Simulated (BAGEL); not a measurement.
**CHBFO+ (SMILES [O+]#CBF) at HF/3-21G (density fitting with qzvpp-jkfit)**

What is the vertical electron affinity of CHBFO+ at HF/3-21G (density fitting with qzvpp-jkfit)? 

The calculation is run with BAGEL 1.2.2.

**1. The system as given**

CHBFO+: 5 atoms, total charge +1, spin state singlet. SMILES: `[O+]#CBF`. The shape is that of a GFN2-xTB optimisation.

Bond lengths: O1–C2 1.103 Å, C2–B3 1.597 Å, B3–F4 1.267 Å, B3–H5 1.177 Å. Angles: O1–C2–B3 170.6°, C2–B3–F4 119.5°, C2–B3–H5 115.9°, F4–B3–H5 124.6°.

**2. A single-point energy at HF/3-21G (density fitting with qzvpp-jkfit)**

The input, input.json:

```json
{ "bagel": [

{
  "title": "molecule",
  "basis": "3-21g",
  "df_basis": "qzvpp-jkfit",
  "angstrom": true,
  "geometry": [
    { "atom": "O", "xyz": [    0.493970,   -1.218080,    1.588380 ] },
    { "atom": "C", "xyz": [    0.146750,   -0.620160,    0.729320 ] },
    { "atom": "B", "xyz": [   -0.132910,    0.380610,   -0.483230 ] },
    { "atom": "F", "xyz": [   -1.214410,    0.281190,   -1.136490 ] },
    { "atom": "H", "xyz": [    0.706590,    1.176430,   -0.697970 ] }
  ]
},
{ "title": "hf", "charge": 1 },
{ "title": "print", "file": "orbitals.molden", "orbitals": true }

]}
```

Started as:

```
$ BAGEL_NUM_THREADS=1 BAGEL input.json > input.out
```

Standard output:

```text
* using 1 threads per process

  ===============================================================
  ===============================================================

  *** Geometry ***

  { "atom" : "O", "xyz" : [      0.933468,     -2.301838,      3.001603 ] },
  { "atom" : "C", "xyz" : [      0.277317,     -1.171933,      1.378215 ] },
  { "atom" : "B", "xyz" : [     -0.251163,      0.719249,     -0.913172 ] },
  { "atom" : "F", "xyz" : [     -2.294902,      0.531372,     -2.147655 ] },
  { "atom" : "H", "xyz" : [      1.335262,      2.223131,     -1.318972 ] },

  Number of auxiliary basis functions:      322

  Since a DF basis is specified, we compute 2- and 3-index integrals:
    o Being stored without compression. Storage requirement is 0.004 GB

  Number of basis functions:       38
  Number of electrons      :       29

    * METHOD: MOLECULE                             0.07

  *** RHF ***

  === Nuclear Repulsion ===
    88.9641229461

      * DIIS with orbital gradients will be used.

  === RHF iteration (3-21g) ===
      0       -235.66896777          0.04078485           0.01
      1       -235.73844918          0.03932779           0.01
      2       -235.85864035          0.00362701           0.01
      3       -235.85996682          0.00185859           0.01
      4       -235.86030275          0.00023138           0.01
      5       -235.86031485          0.00006829           0.01
      6       -235.86031622          0.00002809           0.01
      7       -235.86031653          0.00001270           0.01
      8       -235.86031660          0.00000439           0.01
      9       -235.86031661          0.00000139           0.01
     10       -235.86031661          0.00000064           0.01
     11       -235.86031661          0.00000019           0.01
     12       -235.86031661          0.00000010           0.01
     13       -235.86031661          0.00000003           0.01
     14       -235.86031661          0.00000001           0.01
     15       -235.86031661          0.00000001           0.01
    * SCF iteration converged.

    * Permanent dipole moment:
           (   -0.742146,    -0.139135,    -0.367658) a.u.

    * METHOD: HF                                   0.24

    * METHOD: PRINT                                0.00

  ===============================================================
```

Wall time 0.45 s (1 thread of Arm Neoverse V1, shared host).

**3. Doublet neutral CHBFO**

The input, hf.json:

```json
{ "bagel": [

{
  "title": "molecule",
  "basis": "3-21g",
  "df_basis": "qzvpp-jkfit",
  "angstrom": true,
  "geometry": [
    { "atom": "O", "xyz": [       0.493970,      -1.218080,       1.588380 ] },
    { "atom": "C", "xyz": [       0.146750,      -0.620160,       0.729320 ] },
    { "atom": "B", "xyz": [      -0.132910,       0.380610,      -0.483230 ] },
    { "atom": "F", "xyz": [      -1.214410,       0.281190,      -1.136490 ] },
    { "atom": "H", "xyz": [       0.706590,       1.176430,      -0.697970 ] }
  ]
},

{
  "title": "uhf",
  "nopen": 1
},

{
  "title": "print",
  "file": "orbitals.molden",
  "orbitals": true
}

]}
```

Started as:

```
$ BAGEL_NUM_THREADS=1 BAGEL hf.json > hf.out
```

Standard output:

```text
* using 1 threads per process

  ===============================================================
  ===============================================================

  *** Geometry ***

  { "atom" : "O", "xyz" : [      0.933468,     -2.301838,      3.001603 ] },
  { "atom" : "C", "xyz" : [      0.277317,     -1.171933,      1.378215 ] },
  { "atom" : "B", "xyz" : [     -0.251163,      0.719249,     -0.913172 ] },
  { "atom" : "F", "xyz" : [     -2.294902,      0.531372,     -2.147655 ] },
  { "atom" : "H", "xyz" : [      1.335262,      2.223131,     -1.318972 ] },

  Number of auxiliary basis functions:      322

  Since a DF basis is specified, we compute 2- and 3-index integrals:
    o Being stored without compression. Storage requirement is 0.004 GB

  Number of basis functions:       38
  Number of electrons      :       29

    * METHOD: MOLECULE                             0.07

  *** Open-shell HF ***

  === Nuclear Repulsion ===
    88.9641229461

      * DIIS with orbital gradients will be used.

  === UHF iteration (3-21g) ===
      0       -235.98934680          0.07005485           0.02
      1       -236.06222725          0.05426483           0.02
      2       -236.09032009          0.04091630           0.02
      3       -236.12719273          0.00236295           0.02
      4       -236.12751646          0.00105025           0.02
      5       -236.12767562          0.00042808           0.02
      6       -236.12774622          0.00023799           0.02
      7       -236.12777484          0.00011699           0.02
      8       -236.12778118          0.00005223           0.02
      9       -236.12778272          0.00002384           0.02
     10       -236.12778338          0.00001128           0.02
     11       -236.12778378          0.00000845           0.02
     12       -236.12778419          0.00000615           0.02
     13       -236.12778449          0.00000296           0.02
     14       -236.12778456          0.00000140           0.02
     15       -236.12778457          0.00000040           0.02
     16       -236.12778457          0.00000019           0.02
     17       -236.12778457          0.00000009           0.02
     18       -236.12778457          0.00000004           0.02
     19       -236.12778457          0.00000003           0.02
     20       -236.12778457          0.00000002           0.02
     21       -236.12778457          0.00000002           0.02
     22       -236.12778457          0.00000002           0.02
     23       -236.12778457          0.00000002           0.02
     24       -236.12778457          0.00000002           0.02
     25       -236.12778457          0.00000001           0.02
     26       -236.12778457          0.00000001           0.02
     27       -236.12778457          0.00000001           0.02
    * SCF iteration converged.

    * S^2 (UHF) is 0.7571

    * Permanent dipole moment:
           (   -0.191640,    -0.140653,     0.014296) a.u.

    * METHOD: UHF                                  0.66

    * METHOD: PRINT                                0.00

  ===============================================================
```

It took 0.87 s on 1 thread of Arm Neoverse V1, shared host.

**4. What came out**

At HF/3-21G (density fitting with qzvpp-jkfit):

```
                                           quantity          value
                       singlet CHBFO+: total energy  -235.86032 Eh
                        singlet CHBFO+: HOMO energy      -22.01 eV
                        singlet CHBFO+: LUMO energy       -6.69 eV
                      singlet CHBFO+: HOMO–LUMO gap       15.32 eV
                doublet neutral CHBFO: total energy  -236.12778 Eh
               doublet neutral CHBFO: dipole moment         0.61 D
                        doublet neutral CHBFO: ⟨S²⟩          0.757
vertical electron affinity (to the doublet neutral)       7.278 eV
```

**Reading.** At fixed nuclei the extra electron is bound by 7.28 eV (702 kJ/mol).
